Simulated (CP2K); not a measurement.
# CBrCl2F (SMILES FC(Cl)(Cl)Br) at 3 levels

Wanted: a comparison of 3 runs (AM1, GFN1-xTB, PM6) of CBrCl2F. 

The calculation is run with CP2K 2026.2.

7 further runs of the same task are left out: 5 that didn't finish, 2 set aside as unsound or not needed.

### 1 The molecule

CBrCl2F: 5 atoms, total charge 0, spin state singlet. SMILES: `FC(Cl)(Cl)Br`. The C2–Br5 distance was set to 3.493 Å, away from the relaxed value. At this shape a bond of the SMILES string is far longer than usual.

Bond lengths: F1–C2 1.332 Å, C2–Cl3 1.756 Å, C2–Cl4 1.756 Å. Angles: F1–C2–Cl3 108.7°, F1–C2–Cl4 108.7°, Cl3–C2–Cl4 110.6°.

### 2 A single-point energy at AM1 (run 1)

Contents of molecule.xyz:

```xyz
5

F     -0.538351    -1.326449     1.954247
C     -0.400151    -1.437849     0.634247
Cl     0.862649    -2.611049     0.298247
Cl    -1.930251    -1.963249    -0.048853
Br     0.484000     1.695200    -0.630600
```

Contents of mol.inp:

```
&FORCE_EVAL
  METHOD Quickstep
  &DFT
    &QS
      METHOD AM1
      EPS_DEFAULT 1.0E-10
      &SE
        &COULOMB
          CUTOFF [angstrom] 50
          RC_RANGE [angstrom] 0
        &END COULOMB
        &EXCHANGE
          CUTOFF [angstrom] 50
          RC_RANGE [angstrom] 0
        &END EXCHANGE
      &END SE
    &END QS
    &POISSON
      PERIODIC NONE
      POISSON_SOLVER ANALYTIC
    &END POISSON
    &SCF
      SCF_GUESS ATOMIC
      EPS_SCF 1.0E-07
      MAX_SCF 30
      &OT
        MINIMIZER DIIS
        PRECONDITIONER FULL_ALL
      &END OT
      &OUTER_SCF
        EPS_SCF 1.0E-07
        MAX_SCF 5
      &END OUTER_SCF
    &END SCF
    &PRINT
      &MOMENTS
        PERIODIC F
        REFERENCE COM
        MAX_MOMENT 1
      &END MOMENTS
      &MO_CUBES
        NLUMO 5
        NHOMO -1
        WRITE_CUBE F
      &END MO_CUBES
      &HIRSHFELD OFF
      &END HIRSHFELD
    &END PRINT
  &END DFT
  &SUBSYS
    &CELL
      ABC 10.8 12.3 10.6
      PERIODIC NONE
    &END CELL
    &TOPOLOGY
      COORD_FILE_NAME molecule.xyz
      COORD_FILE_FORMAT XYZ
      &CENTER_COORDINATES
      &END CENTER_COORDINATES
    &END TOPOLOGY
  &END SUBSYS
&END FORCE_EVAL

&GLOBAL
  PROJECT mol
  RUN_TYPE ENERGY
  PRINT_LEVEL MEDIUM
&END GLOBAL
```

Run with:

```
OMP_NUM_THREADS=1 cp2k.psmp -i mol.inp -o mol.out
```

Log:

```text
CP2K| version string:                                       CP2K version 2026.2
[...]
 GLOBAL| Method name                                                        CP2K
[...]
 GLOBAL| Run type                                                         ENERGY
[...]
                             - Atoms:                                          5
[...]
                             - Spherical basis functions:                     20
[...]
 Number of electrons:                                                         32
[...]
     1 OT DIIS     0.15E+00    0.0     0.33411160       -59.0160789213 -5.90E+01
[...]
    14 OT DIIS     0.15E+00    0.0     0.00000006       -62.8130263339 -7.96E-13
  *** SCF run converged in    14 steps ***
  Core-core repulsion energy [eV]:                           2002.43873256647089
  Core Hamiltonian energy [eV]:                             -2818.44499353822403
  Two-electron integral energy [eV]:                        -1786.44621958179005
  Electronic energy [eV]:                                   -3711.66810332911882
  Total energy [eV]:                                        -1709.22937076264793
  Atomic reference energy [eV]:                              1711.72089367060585
  Heat of formation [kcal/mol]:                                57.45588774545591
[...]
 SE_DIPOLE| Moment [Debye]          0.84418215       3.10031617      -1.00360372
 SE_DIPOLE| Derivative [a.u.]       0.00000000       0.00000000       0.00000000
 *** WARNING in qs_scf_post_se.F:140 :: Printing of MO cube files not ***
 *** implemented for Semi-Empirical method.                           ***
 ENERGY| Total FORCE_EVAL ( QS ) energy [hartree]            -62.813026333860165
[...]
```

It took 0.44 s on 1 thread of Arm Neoverse V2, shared host.

### 3 The energy at GFN1-xTB (run 2)

Contents of run.inp:

```
&GLOBAL
    PROJECT run
    RUN_TYPE ENERGY
    PRINT_LEVEL MEDIUM
&END GLOBAL
&FORCE_EVAL
    METHOD Quickstep
    &DFT
        CHARGE 0
        MULTIPLICITY 1
        # Quickstep
        &QS
            METHOD XTB
            EPS_DEFAULT 1.0E-10
            &XTB
                GFN_TYPE 1
                CHECK_ATOMIC_CHARGES F
            &END XTB
        &END QS
        &POISSON
            PERIODIC NONE
            POISSON_SOLVER ANALYTIC
        &END POISSON
        # SCF settings
        &SCF
            SCF_GUESS ATOMIC
            EPS_SCF 1.0E-06
            MAX_SCF 40
            &OT ON
                MINIMIZER CG
                PRECONDITIONER FULL_SINGLE_INVERSE
            &END OT
            &OUTER_SCF
                EPS_SCF 1.0E-06
                MAX_SCF 10
            &END OUTER_SCF
        &END SCF
        # extra output
        &PRINT
            &MOMENTS
                PERIODIC F
                REFERENCE COM
                MAX_MOMENT 1
            &END MOMENTS
            &MO_CUBES
                NLUMO 3
                NHOMO -1
                WRITE_CUBE F
            &END MO_CUBES
            &HIRSHFELD OFF
            &END HIRSHFELD
        &END PRINT
    &END DFT
    &SUBSYS
        &CELL
            ABC [angstrom] 18.8 20.3 18.6
            PERIODIC NONE
        &END CELL
        &COORD
            UNIT bohr
            F     -1.0173359    -2.5066253     3.6929916
            C     -0.7561758    -2.7171408     1.1985531
            Cl     1.6301704    -4.9341675     0.5636051
            Cl    -3.6476457    -3.7100029    -0.0923188
            Br     0.9146274     3.2034637    -1.1916613
        &END COORD
        &TOPOLOGY
            &CENTER_COORDINATES
            &END CENTER_COORDINATES
        &END TOPOLOGY
    &END SUBSYS
&END FORCE_EVAL
```

Run with:

```
OMP_NUM_THREADS=1 cp2k.psmp run.inp > run.out
```

Log:

```text
CP2K| version string:                                       CP2K version 2026.2
[...]
 GLOBAL| Method name                                                        CP2K
[...]
 GLOBAL| Run type                                                         ENERGY
[...]
                             - Atoms:                                          5
[...]
                             - Spherical basis functions:                     35
[...]
 Number of electrons:                                                         32
[...]
     1 OT CG       0.80E-01    0.0     0.19486895       -18.9194262687 -1.89E+01
[...]
    30 OT CG       0.19E+00    0.0     0.00000063       -19.5136733067 -5.46E-11
  *** SCF run converged in    30 steps ***
[...]
 TB_DIPOLE| Moment [Debye]         -0.39421479      -1.96293063      -0.49359280
 TB_DIPOLE| Derivative [a.u.]       0.00000000       0.00000000       0.00000000
[...]
 ENERGY| Total FORCE_EVAL ( QS ) energy [hartree]            -19.513673306685785
[...]
```

It took 0.48 s on 1 thread of Arm Neoverse V2, shared host.

### 4 The energy at PM6 (run 3)

Contents of mol.inp:

```
&GLOBAL
 PROJECT mol
 RUN_TYPE ENERGY
 PRINT_LEVEL MEDIUM
&END GLOBAL
&FORCE_EVAL
 METHOD QS
 &DFT
  CHARGE 0
  MULTIPLICITY 1
  &QS
   METHOD PM6
   EPS_DEFAULT 1.0E-10
   &SE
    &COULOMB
     CUTOFF [angstrom] 50
     RC_RANGE [angstrom] 0
    &END COULOMB
    &EXCHANGE
     CUTOFF [angstrom] 50
     RC_RANGE [angstrom] 0
    &END EXCHANGE
   &END SE
  &END QS
  &POISSON
   PERIODIC NONE
   POISSON_SOLVER ANALYTIC
  &END POISSON
  &SCF
   SCF_GUESS ATOMIC
   EPS_SCF 1.0E-06
   MAX_SCF 40
   &OT ON
    MINIMIZER DIIS
    PRECONDITIONER FULL_ALL
   &END OT
   &OUTER_SCF
    EPS_SCF 1.0E-06
    MAX_SCF 10
   &END OUTER_SCF
  &END SCF
  &PRINT
   &MOMENTS
    PERIODIC F
    REFERENCE COM
    MAX_MOMENT 1
   &END MOMENTS
   &MO_CUBES
    NLUMO 3
    NHOMO -1
    WRITE_CUBE F
   &END MO_CUBES
   &HIRSHFELD OFF
   &END HIRSHFELD
  &END PRINT
 &END DFT
 &SUBSYS
  &CELL
   ABC [angstrom] 14.8 16.3 14.6
   PERIODIC NONE
  &END CELL
  &COORD
   F      7.395450     7.281476     8.592423
   C      7.533650     7.170076     7.272423
   Cl     8.796450     5.996876     6.936424
   Cl     6.003550     6.644676     6.589324
   Br     8.417801    10.303124     6.007576
  &END COORD
 &END SUBSYS
&END FORCE_EVAL
```

Run with:

```
OMP_NUM_THREADS=1 cp2k.psmp -i mol.inp > mol.out 2>&1
```

Log:

```text
CP2K| version string:                                       CP2K version 2026.2
[...]
 GLOBAL| Method name                                                        CP2K
[...]
 GLOBAL| Run type                                                         ENERGY
[...]
                             - Atoms:                                          5
[...]
                             - Spherical basis functions:                     35
[...]
 Number of electrons:                                                         32
[...]
     1 OT DIIS     0.15E+00    0.0     0.21669936       -46.2312122731 -4.62E+01
[...]
     1 OT DIIS     0.15E+00    0.0     0.00000039       -48.7429842853 -1.18E-09
  *** SCF run converged in     1 steps ***
  Core-core repulsion energy [eV]:                           1923.84674998623859
  Core Hamiltonian energy [eV]:                             -2125.98982061870765
  Two-electron integral energy [eV]:                        -2248.44197013726671
  Electronic energy [eV]:                                   -3250.21080568734078
  Total energy [eV]:                                        -1326.36405570110219
  Atomic reference energy [eV]:                              1328.04226867060584
  Heat of formation [kcal/mol]:                                38.70051352158486
[...]
 SE_DIPOLE| Moment [Debye]          1.49071651       5.63369444      -1.47624678
 SE_DIPOLE| Derivative [a.u.]       0.00000000       0.00000000       0.00000000
 *** WARNING in qs_scf_post_se.F:140 :: Printing of MO cube files not ***
 *** implemented for Semi-Empirical method.                           ***
 ENERGY| Total FORCE_EVAL ( QS ) energy [hartree]            -48.742984285289438
[...]
```

It took 0.66 s on 1 thread of Arm Neoverse V2, shared host.

### 5 The series

```
run     level  SCF convergence threshold  iteration cap  energy (Eh)  dipole moment (D)  heat of formation (kcal/mol)  wall time
  1       AM1                      1e-07             30   -62.813026               3.37                          57.5     0.44 s
  2  GFN1-xTB                      1e-06             40   -19.513673               2.06                             –     0.48 s
  3       PM6                      1e-06             40   -48.742984               6.01                          38.7     0.66 s
```

### 6 Outcome

| quantity | value |
| --- | --- |
| run 3: total energy | -48.74298 Eh |
| run 3: dipole moment | 6.01 D |
| run 3: heat of formation | 38.7 kcal/mol |

In words: The dipole moment (its size) runs from 2.06 D (GFN1-xTB) to 6.01 D (PM6). Some of these are taken from atomic charges alone. In runs 1, 2, 3 a closed-shell determinant meets a far-stretched bond, which it describes badly. Force-field and semi-empirical energies have zeros of their own, so their totals don't compare. All runs together took 1.6 s, the longest 0.66 s.
